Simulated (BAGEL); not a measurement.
# HF/6-31G(d) (density fitting with qzvpp-jkfit, spherical functions) run of CH4AlClO (SMILES C[O][AlH][Cl])

What is the vertical singlet–triplet gap of CH4AlClO at HF/6-31G* (density fitting with qzvpp-jkfit, spherical functions)? 

The results are computed with BAGEL 1.2.2.

5 further runs of the same task are left out: 1 that didn't finish, 4 set aside as unsound or not needed. Runs told in other sessions of the task aren't counted.

**1. The system as given**

The species is CH4AlClO (8 atoms), meant as a singlet with charge 0. SMILES: `C[O][AlH][Cl]`. The coordinates come from a PBE0-D4/def2-TZVP relaxation. This is one conformer, not always the lowest.

Bond lengths: C1–O2 1.400 Å, O2–Al3 1.672 Å, Al3–Cl4 2.097 Å, C1–H5 1.094 Å, C1–H6 1.096 Å, C1–H7 1.094 Å, Al3–H8 1.563 Å. Angles: C1–O2–Al3 136.5°, O2–Al3–Cl4 118.9°, O2–C1–H5 109.9°, O2–C1–H6 112.3°, O2–C1–H7 109.8°, O2–Al3–H8 119.8°, Cl4–Al3–H8 121.3°, H5–C1–H6 108.3°, H5–C1–H7 108.0°, H6–C1–H7 108.3°.

**2. A single-point energy at HF/6-31G(d) (density fitting with qzvpp-jkfit, spherical functions)**

input.json

```json
{ "bagel": [

{
  "title": "molecule",
  "basis": "6-31gs.json",
  "df_basis": "qzvpp-jkfit",
  "angstrom": "true",
  "geometry": [
    { "atom": "C", "xyz": [    0.132200,    1.250600,    0.263000 ] },
    { "atom": "O", "xyz": [    0.645300,    0.052000,   -0.246000 ] },
    { "atom": "Al", "xyz": [    0.103400,   -1.519700,   -0.426600 ] },
    { "atom": "Cl", "xyz": [   -1.829000,   -2.007800,    0.224400 ] },
    { "atom": "H", "xyz": [    0.118400,    2.012400,   -0.522500 ] },
    { "atom": "H", "xyz": [   -0.886500,    1.136200,    0.650000 ] },
    { "atom": "H", "xyz": [    0.770200,    1.612600,    1.075000 ] },
    { "atom": "H", "xyz": [    1.038000,   -2.593300,   -1.072900 ] }
  ]
},
{
  "title": "hf"
},
{
  "title": "print",
  "file": "orbitals.molden",
  "orbitals": "true"
}

]}
```

The basis set 6-31G* is read from a file made from the Basis Set Exchange's data (not shown).

Run with:

```bash
BAGEL_NUM_THREADS=1 BAGEL input.json > input.out
```

What it wrote:

```text
* using 1 threads per process

  ===============================================================
  ===============================================================

  *** Geometry ***

  { "atom" : "C", "xyz" : [      0.249822,      2.363291,      0.496998 ] },
  { "atom" : "O", "xyz" : [      1.219440,      0.098266,     -0.464873 ] },
  { "atom" : "Al", "xyz" : [      0.195398,     -2.871817,     -0.806157 ] },
  { "atom" : "Cl", "xyz" : [     -3.456309,     -3.794192,      0.424055 ] },
  { "atom" : "H", "xyz" : [      0.223744,      3.802885,     -0.987382 ] },
  { "atom" : "H", "xyz" : [     -1.675242,      2.147107,      1.228322 ] },
  { "atom" : "H", "xyz" : [      1.455467,      3.047372,      2.031456 ] },
  { "atom" : "H", "xyz" : [      1.961536,     -4.900627,     -2.027487 ] },

  Number of auxiliary basis functions:      480

  Since a DF basis is specified, we compute 2- and 3-index integrals:
    o Being stored without compression. Storage requirement is 0.020 GB

  Number of basis functions:       72
  Number of electrons      :       48

    * METHOD: MOLECULE                             0.18

  *** RHF ***

  === Nuclear Repulsion ===
   196.0407733468

      * DIIS with orbital gradients will be used.

  === RHF iteration (6-31gs.json) ===
      0       -816.36293003          0.02086340           0.04
      1       -816.47609261          0.01499214           0.04
      2       -816.55192824          0.00150075           0.04
      3       -816.55324186          0.00029007           0.04
      4       -816.55331606          0.00006892           0.04
      5       -816.55331942          0.00001403           0.04
      6       -816.55331959          0.00000475           0.04
      7       -816.55331961          0.00000135           0.04
      8       -816.55331961          0.00000041           0.04
      9       -816.55331961          0.00000013           0.04
     10       -816.55331961          0.00000005           0.04
     11       -816.55331961          0.00000002           0.04
     12       -816.55331961          0.00000000           0.04
    * SCF iteration converged.

    * Permanent dipole moment:
           (   -0.272799,    -0.418100,     0.003490) a.u.

    * METHOD: HF                                   0.62

    * METHOD: PRINT                                0.01

  ===============================================================
```

Run time: 0.95 s. Hardware: 1 thread of Arm Neoverse V2, shared host.

**3. The triplet at the same level**

hf.json

```json
{ "bagel" : [

{
  "title" : "molecule",
  "basis" : "6-31gs.json",
  "df_basis" : "qzvpp-jkfit",
  "angstrom" : true,
  "geometry" : [
    { "atom" : "C", "xyz" : [    0.132200,    1.250600,    0.263000 ] },
    { "atom" : "O", "xyz" : [    0.645300,    0.052000,   -0.246000 ] },
    { "atom" : "Al", "xyz" : [    0.103400,   -1.519700,   -0.426600 ] },
    { "atom" : "Cl", "xyz" : [   -1.829000,   -2.007800,    0.224400 ] },
    { "atom" : "H", "xyz" : [    0.118400,    2.012400,   -0.522500 ] },
    { "atom" : "H", "xyz" : [   -0.886500,    1.136200,    0.650000 ] },
    { "atom" : "H", "xyz" : [    0.770200,    1.612600,    1.075000 ] },
    { "atom" : "H", "xyz" : [    1.038000,   -2.593300,   -1.072900 ] }
  ]
},
{ "title" : "uhf", "nopen" : 2 },
{ "title" : "print", "file" : "orbitals.molden", "orbitals" : true }

]}
```

The basis set 6-31G* is read from a file made from the Basis Set Exchange's data (not shown).

Run with:

```bash
BAGEL_NUM_THREADS=1 BAGEL hf.json > hf.out
```

What it wrote:

```text
* using 1 threads per process

  ===============================================================
  ===============================================================

  *** Geometry ***

  { "atom" : "C", "xyz" : [      0.249822,      2.363291,      0.496998 ] },
  { "atom" : "O", "xyz" : [      1.219440,      0.098266,     -0.464873 ] },
  { "atom" : "Al", "xyz" : [      0.195398,     -2.871817,     -0.806157 ] },
  { "atom" : "Cl", "xyz" : [     -3.456309,     -3.794192,      0.424055 ] },
  { "atom" : "H", "xyz" : [      0.223744,      3.802885,     -0.987382 ] },
  { "atom" : "H", "xyz" : [     -1.675242,      2.147107,      1.228322 ] },
  { "atom" : "H", "xyz" : [      1.455467,      3.047372,      2.031456 ] },
  { "atom" : "H", "xyz" : [      1.961536,     -4.900627,     -2.027487 ] },

  Number of auxiliary basis functions:      480

  Since a DF basis is specified, we compute 2- and 3-index integrals:
    o Being stored without compression. Storage requirement is 0.020 GB

  Number of basis functions:       72
  Number of electrons      :       48

    * METHOD: MOLECULE                             0.18

  *** Open-shell HF ***

  === Nuclear Repulsion ===
   196.0407733468

      * DIIS with orbital gradients will be used.

  === UHF iteration (6-31gs.json) ===
      0       -816.00079548          0.04260219           0.08
      1       -816.04668799          0.04529792           0.08
      2       -816.11592906          0.03688600           0.08
      3       -816.24988969          0.00327879           0.08
      4       -816.25884405          0.00230087           0.08
      5       -816.26434698          0.00158052           0.08
      6       -816.26883394          0.00088057           0.08
      7       -816.26955472          0.00048269           0.08
      8       -816.26995761          0.00031110           0.08
      9       -816.27008960          0.00018776           0.08
     10       -816.27013550          0.00006286           0.08
     11       -816.27014284          0.00002870           0.08
     12       -816.27014440          0.00001549           0.08
     13       -816.27014504          0.00001276           0.08
     14       -816.27014547          0.00001401           0.08
     15       -816.27014486          0.00001101           0.08
     16       -816.27014449          0.00000771           0.08
     17       -816.27014442          0.00000567           0.08
     18       -816.27014442          0.00000259           0.08
     19       -816.27014443          0.00000135           0.08
     20       -816.27014443          0.00000080           0.08
     21       -816.27014444          0.00000061           0.08
     22       -816.27014444          0.00000058           0.08
     23       -816.27014444          0.00000063           0.08
     24       -816.27014444          0.00000061           0.08
     25       -816.27014444          0.00000036           0.08
     26       -816.27014444          0.00000024           0.08
     27       -816.27014444          0.00000017           0.08
     28       -816.27014444          0.00000010           0.08
     29       -816.27014444          0.00000007           0.08
     30       -816.27014444          0.00000005           0.08
     31       -816.27014444          0.00000006           0.08
     32       -816.27014444          0.00000005           0.08
     33       -816.27014444          0.00000004           0.08
     34       -816.27014444          0.00000002           0.08
     35       -816.27014444          0.00000001           0.08
     36       -816.27014444          0.00000001           0.08
    * SCF iteration converged.

    * S^2 (UHF) is 2.0102

    * Permanent dipole moment:
           (   -1.250634,     0.240938,     0.562323) a.u.

    * METHOD: UHF                                  3.02

    * METHOD: PRINT                                0.01

  ===============================================================
```

It took 3.6 s on 1 thread of Arm Neoverse V2, shared host.

**4. What came out**

Level: HF/6-31G* (density fitting with qzvpp-jkfit, spherical functions).

```
                                        quantity          value
                           singlet: total energy  -816.55332 Eh
                          singlet: dipole moment         1.27 D
                            singlet: HOMO energy      -12.25 eV
                            singlet: LUMO energy        1.97 eV
                          singlet: HOMO–LUMO gap       14.22 eV
                           triplet: total energy  -816.27014 Eh
                          triplet: dipole moment         3.54 D
                                   triplet: ⟨S²⟩          2.010
vertical energy of the triplet above the singlet       7.706 eV
```

**Reading.** At this shape the triplet lies 7.71 eV (178 kcal/mol) above the singlet.
